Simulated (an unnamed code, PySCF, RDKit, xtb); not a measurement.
# C2H8BMgS+: a search for the lowest isomer, part 2 of 3

Task: start from the formula C2H8BMgS+ (charge +1), draw up candidate structures, narrow them down in stages, and characterise the one that lies lowest at 400 K.

xtb, the unnamed code and PySCF; isolated molecules. Earlier steps stand in the parts before.

### Step 6. The relaxed candidates

```tsv
label	spin	r2SCAN-D4/def2-SVP (kcal/mol)	PBE0-D3(BJ)/def2-SVP, relaxed (kcal/mol)	time	note
c974a	singlet	0.0	0.0	51 s	rearranged to CB(C)[SH+][MgH]
c974b	singlet	0.6	0.0	50 s	same minimum as c974a
c464a	singlet	16.3	12.6	61 s	rearranged to CB[S@+](C)[MgH]
c784b	singlet	17.7	16.3	69 s	rearranged to CCB[SH+][MgH]
c784a	singlet	16.2	17.8	1.8 min	rearranged to CCB[SH+][MgH]
c286a	singlet	20.0	26.5	55 s
```

c974a: Bond lengths: C1–B3 1.550 Å, C2–B3 1.546 Å, B3–S5 1.889 Å, Mg4–S5 2.503 Å, C1–H6 1.103 Å, C1–H7 1.108 Å, C1–H8 1.100 Å, C2–H9 1.099 Å, C2–H10 1.101 Å, C2–H11 1.108 Å, S5–H12 1.355 Å, Mg4–H13 1.664 Å. Some angles: C1–B3–C2 127.2°, C1–B3–S5 114.6°, C2–B3–S5 118.1°, B3–S5–Mg4 109.8°, B3–C1–H6 110.6°, B3–C1–H7 106.2°, B3–C1–H8 118.2°, B3–C2–H9 115.9°, B3–C2–H10 111.3°, B3–C2–H11 107.0°.

c974b: Bond lengths: C1–B3 1.550 Å, C2–B3 1.546 Å, B3–S5 1.890 Å, Mg4–S5 2.503 Å, C1–H6 1.108 Å, C1–H7 1.103 Å, C1–H8 1.100 Å, C2–H9 1.108 Å, C2–H10 1.100 Å, C2–H11 1.099 Å, S5–H12 1.355 Å, Mg4–H13 1.664 Å. Some angles: C1–B3–C2 127.3°, C1–B3–S5 114.6°, C2–B3–S5 118.1°, B3–S5–Mg4 109.9°, B3–C1–H6 106.2°, B3–C1–H7 110.6°, B3–C1–H8 118.2°, B3–C2–H9 107.1°, B3–C2–H10 111.4°, B3–C2–H11 115.8°.

c464a: Bond lengths: C1–B3 1.537 Å, C2–S5 1.816 Å, B3–S5 1.830 Å, Mg4–S5 2.489 Å, C1–H6 1.104 Å, C1–H7 1.107 Å, C1–H8 1.097 Å, B3–H9 1.206 Å, C2–H10 1.097 Å, C2–H11 1.097 Å, C2–H12 1.097 Å, Mg4–H13 1.664 Å. Some angles: C1–B3–S5 124.3°, C2–S5–B3 111.4°, C2–S5–Mg4 118.1°, B3–S5–Mg4 108.6°, C1–B3–H9 125.4°, S5–B3–H9 110.2°, B3–C1–H6 109.3°, B3–C1–H7 107.1°, B3–C1–H8 117.4°, S5–C2–H10 107.6°.

c784b: Bond lengths: C1–C2 1.521 Å, C2–B3 1.538 Å, B3–S5 1.856 Å, Mg4–S5 2.518 Å, C1–H6 1.099 Å, C1–H7 1.103 Å, C1–H8 1.102 Å, C2–H9 1.112 Å, C2–H10 1.109 Å, B3–H11 1.203 Å, S5–H12 1.356 Å, Mg4–H13 1.663 Å. Some angles: C1–C2–B3 121.0°, C2–B3–S5 122.3°, B3–S5–Mg4 111.1°, C1–C2–H9 111.5°, C1–C2–H10 112.0°, B3–C2–H9 103.5°, B3–C2–H10 105.4°, C2–C1–H6 111.2°, C2–C1–H7 112.0°, C2–C1–H8 111.9°.

### Step 7. Harmonic analysis of the finalists

The lowest few in one piece go on as finalists (c784a, c286a drop out). Harmonic vibrations at PBE0-D3(BJ)/def2-SVP test each finalist and give the zero-point energy and the thermal terms. The first, c974a:

File input.yaml:

```yaml
crystal:
  periodic: [false, false, false]
  atoms:
    - {symbol: C, position_ang: [-1.297980, 2.390654, 1.422822]}
    - {symbol: C, position_ang: [0.649052, 1.972648, -0.508845]}
    - {symbol: B, position_ang: [-0.271265, 1.523472, 0.649898]}
    - {symbol: Mg, position_ang: [-2.361093, -1.387831, 1.099818]}
    - {symbol: S, position_ang: [-0.132072, -0.260134, 1.257799]}
    - {symbol: H, position_ang: [-1.842013, 3.055470, 0.731701]}
    - {symbol: H, position_ang: [-0.706078, 3.072336, 2.064684]}
    - {symbol: H, position_ang: [-2.017526, 1.881505, 2.080844]}
    - {symbol: H, position_ang: [1.597775, 1.426132, -0.607115]}
    - {symbol: H, position_ang: [0.853964, 3.052915, -0.461841]}
    - {symbol: H, position_ang: [0.086420, 1.812838, -1.450301]}
    - {symbol: H, position_ang: [0.659535, -0.852589, 0.331801]}
    - {symbol: H, position_ang: [-3.856231, -2.112436, 1.009169]}
basis:
  gaussian:
    orbitals: def2-SVP
total_charge: 1
hamiltonian:
  xc: {name: PBE0}
  dispersion: d3bj
scf:
  lower_state_search: off
phonons: {}
```

The run is started by

```bash
dft run input.yaml --threads 2 --pin off --max-ram 4350MiB --events-out events.jsonl --progress --plain --runs-dir runs
```

The log of the run (excerpt; [...] marks lines left out):

```text
Warning: RAYON_NUM_THREADS=2 ignored (pool sized by the plan → 2); use --threads N
Functional definition: PBE0
  name "PBE0"
[...]
1257 factors; integrals over basis functions are off by at most 3.6e-4 eV
[...]
mean field -19137.59768476 eV, -703.2937429852 hartree, gradient 2.1e-6 eV, S^2 0.000000; 0 other end points of the search recorded, 0 dependent functions left out
[...]
Atom 12 at    -3.856231    -2.112436     1.009169 Å, force     0.000438     0.000589    -0.000287 eV/Å
Dipole moment:    -0.065947    -0.419866    -0.110035 e Å
Vibrations: 51.27 53.93 76.73 119.88 246.97 259.11 271.87 278.25 324.53 365.66 488.21 541.51 684.98 775.76 819.81 838.01 879.99 1045.86 1206.98 1309.67 1353.10 1394.76 1405.11 1431.07 1437.14 1723.93 2690.70 3036.07 3039.45 3121.30 3130.82 3161.42 3180.54 cm⁻¹, zero-point energy 2.525829 eV
Checks for a lower state left out: stability, starts, cluster_reference, orbital_swaps, neighbouring_geometries, increment
```

Run time: 2.5 min. Hardware: 2 threads of Arm Neoverse V2, shared host.

### Step 8. Zero-point energy and free-energy terms

At 400 K and 1 atm, ideal gas, rigid rotor and harmonic oscillator:

```tsv
label	SMILES	spin	point group	lowest mode (cm⁻¹)	zero-point (kcal/mol)	G − E (kcal/mol)
c974a	CB(C)[SH+][MgH]	singlet	C1	51	58.2	25.5
c464a	CB[S@+](C)[MgH]	singlet	C1	51	59.2	26.5
c784b	CCB[SH+][MgH]	singlet	C1	45	58.7	27.0
```

Chiral structures get −RT ln 2 for their mirror image.

### Step 9. The final energy

Single points at CCSD(T)/def2-SVP + MP2/def2-TZVPP - MP2/def2-SVP on the refined geometries decide the order.

c974a, CCSD(T)/def2-SVP:

Edit input.yaml of step 7 so:

```diff
@@ -17,10 +17,4 @@
 basis:
-  gaussian:
-    orbitals: def2-SVP
+  gaussian: {orbitals: def2-SVP}
 total_charge: 1
-hamiltonian:
-  xc: {name: PBE0}
-  dispersion: d3bj
-scf:
-  lower_state_search: off
-phonons: {}
+correlation: {method: ccsd_t, frozen_orbitals: {B: 1, H: 0, Mg: 1, C: 1, S: 5}}
```

The run is started by

```bash
dft run input.yaml --threads 2 --pin off --max-ram 4350MiB --events-out events.jsonl --progress --plain --runs-dir runs
```

The log of the run (excerpt; [...] marks lines left out):

```text
Warning: RAYON_NUM_THREADS=2 ignored (pool sized by the plan → 2); use --threads N
Functional definition: HF
  name "HF"
[...]
1156 factors; integrals over basis functions are off by at most 1.3e-3 eV
[...]
mean field -19096.20894950 eV, -701.7727350187 hartree, gradient 1.5e-6 eV, S^2 0.000000; 0 other end points of the search recorded, 0 dependent functions left out
9 core orbitals not correlated: weight in the atoms' cores, before any rotation towards them, 1.000 or more for the frozen orbitals, at most 0.000 for the correlated occupied ones
reference -19096.20894950 eV, -701.7727350187 hartree; 17, 17 occupied and 92, 92 virtual orbitals, 1156 factors
second order -14.70710098 eV of doubles, -0.00000000 eV of singles
cycle   1  -15.94460518 eV  change    -1.2e0 eV  update   8.8e-2
[...]
cycle   9  -16.47295691 eV  change   -1.9e-6 eV  update   1.6e-5
perturbative correction -0.47671020 eV, -0.0175187768 hartree
Total energy: -19113.15861660 eV, -702.3956237959 hartree
```

Wall time 15 s (2 threads of Arm Neoverse V2, shared host); peak memory 0.68 GiB.

### Step 10. c974a at MP2/def2-TZVPP

File input.yaml:

```yaml
crystal:
  periodic: [false, false, false]
  atoms:
    - symbol: C
      position_ang: [-1.297980, 2.390654, 1.422822]
    - symbol: C
      position_ang: [0.649052, 1.972648, -0.508845]
    - symbol: B
      position_ang: [-0.271265, 1.523472, 0.649898]
    - symbol: Mg
      position_ang: [-2.361093, -1.387831, 1.099818]
    - symbol: S
      position_ang: [-0.132072, -0.260134, 1.257799]
    - symbol: H
      position_ang: [-1.842013, 3.055470, 0.731701]
    - symbol: H
      position_ang: [-0.706078, 3.072336, 2.064684]
    - symbol: H
      position_ang: [-2.017526, 1.881505, 2.080844]
    - symbol: H
      position_ang: [1.597775, 1.426132, -0.607115]
    - symbol: H
      position_ang: [0.853964, 3.052915, -0.461841]
    - symbol: H
      position_ang: [0.086420, 1.812838, -1.450301]
    - symbol: H
      position_ang: [0.659535, -0.852589, 0.331801]
    - symbol: H
      position_ang: [-3.856231, -2.112436, 1.009169]
basis:
  gaussian:
    orbitals: def2-TZVPP
total_charge: 1
correlation:
  method: mp2
  frozen_orbitals: {B: 1, H: 0, Mg: 1, C: 1, S: 5}
```

The run is started by

```bash
dft run input.yaml --threads 2 --pin off --max-ram 4350MiB --events-out events.jsonl --progress --plain --runs-dir runs
```

The log of the run (excerpt; [...] marks lines left out):

```text
Warning: RAYON_NUM_THREADS=2 ignored (pool sized by the plan → 2); use --threads N
[... 2 set-up lines as earlier in the session ...]
[...]
1683 factors; integrals over basis functions are off by at most 1.3e-3 eV
[...]
mean field -19104.91555183 eV, -702.0926967529 hartree, gradient 5.9e-6 eV, S^2 0.000000; 0 other end points of the search recorded, 0 dependent functions left out
9 core orbitals not correlated: weight in the atoms' cores, before any rotation towards them, 1.000 or more for the frozen orbitals, at most 0.000 for the correlated occupied ones
reference -19104.91555183 eV, -702.0926967529 hartree; 17, 17 occupied and 253, 253 virtual orbitals, 1683 factors
second order -22.45172831 eV of doubles, -0.00000000 eV of singles
Total energy: -19127.36728014 eV, -702.9177825500 hartree
```

Run time: 7.2 s. Hardware: 2 threads of Arm Neoverse V2, shared host; peak memory 0.73 GiB.

### Step 11. c464a at CCSD(T)/def2-SVP

File input.yaml:

```yaml
basis:
  gaussian:
    orbitals: def2-SVP
crystal:
  periodic: [false, false, false]
  atoms:
    - {symbol: C, position_ang: [-3.066017, -0.919277, -1.929289]}
    - {symbol: C, position_ang: [-0.331781, -2.611593, -0.827951]}
    - {symbol: B, position_ang: [-2.028464, -0.138873, -1.105869]}
    - {symbol: Mg, position_ang: [0.099858, 0.066960, 1.699742]}
    - {symbol: S, position_ang: [-0.415566, -0.815732, -0.569380]}
    - {symbol: H, position_ang: [-4.063740, -0.792662, -1.473273]}
    - {symbol: H, position_ang: [-3.149325, -0.414344, -2.911056]}
    - {symbol: H, position_ang: [-2.876203, -1.986457, -2.099484]}
    - {symbol: H, position_ang: [-2.128658, 1.015407, -0.769427]}
    - {symbol: H, position_ang: [0.650745, -2.951632, -0.477609]}
    - {symbol: H, position_ang: [-1.136390, -3.121941, -0.285174]}
    - {symbol: H, position_ang: [-0.410340, -2.794583, -1.907015]}
    - {symbol: H, position_ang: [0.488526, 0.627961, 3.217259]}
magnetization:
  spin_polarized: false
  initial_magnetization: 0
correlation:
  method: ccsd_t
  frozen_orbitals: {B: 1, H: 0, Mg: 1, C: 1, S: 5}
total_charge: 1
```

The run is started by

```bash
dft run input.yaml --threads 2 --pin off --max-ram 4350MiB --events-out events.jsonl --progress --plain --runs-dir runs
```

The log of the run (excerpt; [...] marks lines left out):

```text
Warning: RAYON_NUM_THREADS=2 ignored (pool sized by the plan → 2); use --threads N
[... 2 set-up lines as earlier in the session ...]
[...]
1155 factors; integrals over basis functions are off by at most 1.2e-3 eV
[...]
mean field -19095.69910252 eV, -701.7539984878 hartree, gradient 2.0e-6 eV, S^2 0.000000; 0 other end points of the search recorded, 0 dependent functions left out
9 core orbitals not correlated: weight in the atoms' cores, before any rotation towards them, 1.000 or more for the frozen orbitals, at most 0.000 for the correlated occupied ones
reference -19095.69910252 eV, -701.7539984878 hartree; 17, 17 occupied and 92, 92 virtual orbitals, 1155 factors
second order -14.65713537 eV of doubles, -0.00000000 eV of singles
cycle   1  -15.87753859 eV  change    -1.2e0 eV  update   9.0e-2
[...]
cycle   9  -16.43126938 eV  change    8.0e-7 eV  update   2.3e-5
perturbative correction -0.48345466 eV, -0.0177666312 hartree
Total energy: -19112.61382656 eV, -702.3756031310 hartree
```

Run time: 15 s. Hardware: 2 threads of Arm Neoverse V2, shared host; peak memory 0.68 GiB.

### Step 12. Putting it together

Energies in kcal/mol from c974a; G adds the thermal terms to the CCSD(T)/def2-SVP + MP2/def2-TZVPP - MP2/def2-SVP energy.

```tsv
label	SMILES	spin	PBE0-D3(BJ)/def2-SVP	HF/def2-SVP	MP2/def2-SVP	CCSD(T)/def2-SVP + MP2/def2-TZVPP - MP2/def2-SVP	G	share at equilibrium	T1
c974a	CB(C)[SH+][MgH]	singlet	0.0	0.0	0.0	0.0	0.0	100.0 %	0.010
c464a	CB[S@+](C)[MgH]	singlet	12.6	11.8	12.9	10.5	11.5	< 0.1 %	0.010
c784b	CCB[SH+][MgH]	singlet	16.3	15.2	15.4	15.2	16.7	< 0.1 %	0.010
```

Lowest found: c974a, `CB(C)[SH+][MgH]`, a singlet of point group C1. Bond lengths: C1–B3 1.550 Å, C2–B3 1.546 Å, B3–S5 1.889 Å, Mg4–S5 2.503 Å, C1–H6 1.103 Å, C1–H7 1.108 Å, C1–H8 1.100 Å, C2–H9 1.099 Å, C2–H10 1.101 Å, C2–H11 1.108 Å, S5–H12 1.355 Å, Mg4–H13 1.664 Å. Some angles: C1–B3–C2 127.2°, C1–B3–S5 114.6°, C2–B3–S5 118.1°, B3–S5–Mg4 109.8°, B3–C1–H6 110.6°, B3–C1–H7 106.2°, B3–C1–H8 118.2°, B3–C2–H9 115.9°, B3–C2–H10 111.3°, B3–C2–H11 107.0°.

```xyz
13

C    -1.2980    2.3907    1.4228
C     0.6491    1.9726   -0.5088
B    -0.2713    1.5235    0.6499
Mg   -2.3611   -1.3878    1.0998
S    -0.1321   -0.2601    1.2578
H    -1.8420    3.0555    0.7317
H    -0.7061    3.0723    2.0647
H    -2.0175    1.8815    2.0808
H     1.5978    1.4261   -0.6071
H     0.8540    3.0529   -0.4618
H     0.0864    1.8128   -1.4503
H     0.6595   -0.8526    0.3318
H    -3.8562   -2.1124    1.0092
```

### Step 13. Density, orbitals and dipole (PBE0/def2-SVPD)

File input.yaml:

```yaml
crystal:
  periodic: [false, false, false]
  atoms:
    - {symbol: C, position_ang: [-1.297980, 2.390654, 1.422822]}
    - {symbol: C, position_ang: [0.649052, 1.972648, -0.508845]}
    - {symbol: B, position_ang: [-0.271265, 1.523472, 0.649898]}
    - {symbol: Mg, position_ang: [-2.361093, -1.387831, 1.099818]}
    - {symbol: S, position_ang: [-0.132072, -0.260134, 1.257799]}
    - {symbol: H, position_ang: [-1.842013, 3.055470, 0.731701]}
    - {symbol: H, position_ang: [-0.706078, 3.072336, 2.064684]}
    - {symbol: H, position_ang: [-2.017526, 1.881505, 2.080844]}
    - {symbol: H, position_ang: [1.597775, 1.426132, -0.607115]}
    - {symbol: H, position_ang: [0.853964, 3.052915, -0.461841]}
    - {symbol: H, position_ang: [0.086420, 1.812838, -1.450301]}
    - {symbol: H, position_ang: [0.659535, -0.852589, 0.331801]}
    - {symbol: H, position_ang: [-3.856231, -2.112436, 1.009169]}
basis:
  gaussian:
    orbitals: def2-SVPD
total_charge: 1
hamiltonian:
  xc: pbe0
output:
  forces: true
  orbitals: {seedname: orbitals}
```

The run is started by

```bash
dft run input.yaml --threads 2 --pin off --max-ram 4350MiB --events-out events.jsonl --progress --plain --runs-dir runs
```

The log of the run (excerpt; [...] marks lines left out):

```text
Warning: RAYON_NUM_THREADS=2 ignored (pool sized by the plan → 2); use --threads N
[... 2 set-up lines as earlier in the session ...]
[...]
1492 factors; their error is unknown
[...]
mean field -19137.85350051 eV, -703.3031440407 hartree, gradient 7.2e-5 eV, S^2 0.000000; 0 other end points of the search recorded, 0 dependent functions left out
[...]
reference -19137.85355365 eV, -703.3031459936 hartree; 26, 26 occupied and 146, 146 virtual orbitals, 1492 factors
[...]
Atom 8 at     1.597775     1.426132    -0.607115 Å, force    -0.023598     0.014594    -0.005936 eV/Å
Atom 9 at     0.853964     3.052915    -0.461841 Å, force    -0.000803    -0.031493    -0.007970 eV/Å
Atom 10 at     0.086420     1.812838    -1.450301 Å, force     0.026971     0.005055     0.022094 eV/Å
Atom 11 at     0.659535    -0.852589     0.331801 Å, force    -0.016481    -0.000918    -0.033148 eV/Å
Atom 12 at    -3.856231    -2.112436     1.009169 Å, force    -0.014791    -0.000879    -0.003050 eV/Å
Dipole moment:    -0.046963    -0.413400    -0.070944 e Å
```

Wall time 5.4 s (2 threads of Arm Neoverse V2, shared host).

### Step 14. Frequencies after a tight-binding relaxation (GFN2-xTB)

File start.xyz:

```xyz
13
c974a
C     -1.297980     2.390654     1.422822
C      0.649052     1.972648    -0.508845
B     -0.271265     1.523472     0.649898
Mg    -2.361093    -1.387831     1.099818
S     -0.132072    -0.260134     1.257799
H     -1.842013     3.055470     0.731701
H     -0.706078     3.072336     2.064684
H     -2.017526     1.881505     2.080844
H      1.597775     1.426132    -0.607115
H      0.853964     3.052915    -0.461841
H      0.086420     1.812838    -1.450301
H      0.659535    -0.852589     0.331801
H     -3.856231    -2.112436     1.009169
```

The run is started by

```bash
xtb start.xyz --gfn 2 --ohess tight --chrg 1
```

The log of the run (excerpt; [...] marks lines left out):

```text
[...]
         ::                     SUMMARY                     ::
         :::::::::::::::::::::::::::::::::::::::::::::::::::::
         :: total energy             -13.005519834409 Eh    ::
         :: gradient norm              0.000118784855 Eh/a0 ::
         :: HOMO-LUMO gap              4.100230805531 eV    ::
         ::.................................................::
         :: SCC energy               -13.151958145596 Eh    ::
         :: -> isotropic ES            0.127321227898 Eh    ::
         :: -> anisotropic ES         -0.004665678426 Eh    ::
         :: -> anisotropic XC          0.004925749503 Eh    ::
         :: -> dispersion             -0.007236656208 Eh    ::
         :: repulsion energy           0.146438311187 Eh    ::
         :: add. restraining           0.000000000000 Eh    ::
         :: total charge               1.000000000000 e     ::
         :::::::::::::::::::::::::::::::::::::::::::::::::::::
[...]
          | TOTAL ENERGY              -13.005519834407 Eh   |
          | TOTAL ENTHALPY            -12.905765806389 Eh   |
          | TOTAL FREE ENERGY         -12.949762383377 Eh   |
          | GRADIENT NORM               0.000118826018 Eh/α |
[...]
```

Hardware: 2 threads of Arm Neoverse V2, shared host.

### Step 15. Electronic excitations (TD-CAM-B3LYP/def2-SVPD)

An in-house driver calls PySCF's response routines at TD-CAM-B3LYP/def2-SVPD; it has no typed input.

The log of the run:

```text
coarse grid: 11472 points
cycle   1  E = -703.5046367792  dE =  4.664e-01  |g| = 3.452e-01  |ddm| = 4.423e+00
cycle   2  E = -703.5315808896  dE = -2.694e-02  |g| = 2.367e-01  |ddm| = 1.102e+00
cycle   3  E = -703.5464579850  dE = -1.488e-02  |g| = 3.417e-02  |ddm| = 3.980e-01
cycle   4  E = -703.5468299383  dE = -3.720e-04  |g| = 1.013e-02  |ddm| = 9.581e-02
cycle   5  E = -703.5468637314  dE = -3.379e-05  |g| = 2.471e-03  |ddm| = 2.356e-02
cycle   6  E = -703.5468660366  dE = -2.305e-06  |g| = 6.568e-04  |ddm| = 6.950e-03
final grid: 99880 points
cycle   7  E = -703.6196615690  dE = -1.903e-05  |g| = 3.195e-03  |ddm| = 5.097e-02
cycle   8  E = -703.6196624430  dE = -8.741e-07  |g| = 2.641e-03  |ddm| = 1.044e-02
cycle   9  E = -703.6196641602  dE = -1.717e-06  |g| = 1.059e-04  |ddm| = 3.693e-03
cycle  10  E = -703.6196641632  dE = -2.934e-09  |g| = 6.862e-05  |ddm| = 3.415e-04
cycle  11  E = -703.6196641646  dE = -1.433e-09  |g| = 7.822e-06  |ddm| = 1.264e-04
cycle  12  E = -703.6196641646  dE = -2.478e-11  |g| = 2.613e-06  |ddm| = 2.027e-05
converged SCF energy = -703.6196641646

Static polarisability (au): isotropic 80.506, principal 66.952 78.297 96.269

Singlet excitations
state   eV       nm        f      main configurations
  1   6.0318    205.6   0.07217   H->L+1 0.74, H->L 0.12
  2   6.3550    195.1   0.11124   H->L+2 0.67, H->L+3 0.14, H->L 0.13
  3   6.4488    192.3   0.51762   H->L 0.64, H->L+1 0.13, H-1->L 0.08
  4   6.5935    188.0   0.02410   H-1->L 0.42, H-1->L+1 0.19, H-1->L+3 0.11
  5   6.7412    183.9   0.01650   H-2->L 0.27, H-2->L+3 0.21, H-2->L+1 0.16
  6   7.0517    175.8   0.02996   H-1->L+1 0.52, H-1->L 0.24
  7   7.1832    172.6   0.04302   H->L+3 0.24, H-3->L 0.20, H-3->L+1 0.10
  8   7.4272    166.9   0.05173   H->L+3 0.35, H-1->L+2 0.14, H-1->L+3 0.13

Triplet excitations (Tamm-Dancoff, eV): 4.4181 5.4578 5.6802
```

Hardware: 2 threads of Arm Neoverse V2, shared host.

The roots found:

```tsv
excited state	energy (eV)	strength
1	6.032	0.0722
2	6.355	0.1112
3	6.449	0.5176
4	6.593	0.0241
5	6.741	0.0165
6	7.052	0.0300
7	7.183	0.0430
8	7.427	0.0517
```

(Continued in part 3 of 3.)
